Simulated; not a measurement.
CuF:

```
Cu F
1.0
     2.47101    0.00000    0.00000
     0.00000    2.47101    0.00000
     0.00000    0.00000    3.41650
Cu F
1 1
Direct
  0.00000 0.00000 0.00000
  0.50000 0.50000 0.50000
```

The cell was built by a generator and needn't be a form met in nature.

- Program: an electronic-structure code
- Task: relaxation of cell and atoms
- Functional: HSE03
- Potentials or basis: built-in PAW
- Cutoff: 420 eV (not typed: the program's choice for these potentials)
- k mesh: 6 × 6 × 4
- Occupations: fermi-dirac, width 0.05 eV
- Spin: no spin polarisation

At the start: volume 10.43 Å³/atom.

Where does the relaxation end?

It ends after 14 steps and the volume is 10.60 Å³/atom (+1.6 %); space group Pm-3m (No. 221, to 0.05 Å).

Step by step:
```csv
step,energy change (eV),largest force (eV/Å),volume (Å³)
1,0.0000,0.0000,20.86
2,-0.1690,0.0000,20.77
3,-0.2767,0.0000,20.74
4,-0.3317,0.0000,20.82
5,-0.3374,0.0000,20.83
6,-0.3377,0.0000,20.76
7,-0.3376,0.0000,20.79
8,-0.3634,0.0000,20.79
9,-0.3689,0.0000,21.07
10,-0.3692,0.0000,21.18
11,-0.3692,0.0000,21.18
12,-0.3715,0.0000,21.18
13,-0.3715,0.0000,21.20
14,-0.3716,0.0000,21.20
```

Final structure:
```
Cu F
1.0
     2.76624    0.00000    0.00000
     0.00000    2.76624    0.00000
     0.00000    0.00000    2.77027
Cu F
1 1
Cartesian
  0.0000 0.0000 0.0000
  1.3831 1.3831 1.3851
```

Caveat: the k mesh is coarse (spacing up to 0.46 Å⁻¹), so the values aren't converged, least of all with exact exchange; the plane-wave basis is chosen anew once the cell has moved, so the energies of steps on either side of that aren't comparable; the pressure holds a Pulay correction of +0.6 GPa for the finite cutoff; the run has no spin polarisation; the PAW data sets come from PBE, with cores solved anew for the run's functional, which leaves a small shift of forces and pressure.

Cost: a run of the HSE03 cell relaxation behind this (2 atoms in its input) took 3.8 min of wall time on 2 threads of Intel Xeon Platinum 8259CL (Skylake/Cascade Lake), with a peak memory of 0.83 GiB. Launch command: `dft run input.yaml --threads 2 --pin off --max-ram 5632MiB --backend cpu --events-out ev --progress --plain --runs-dir out`. The host was shared, and the program was a development build.
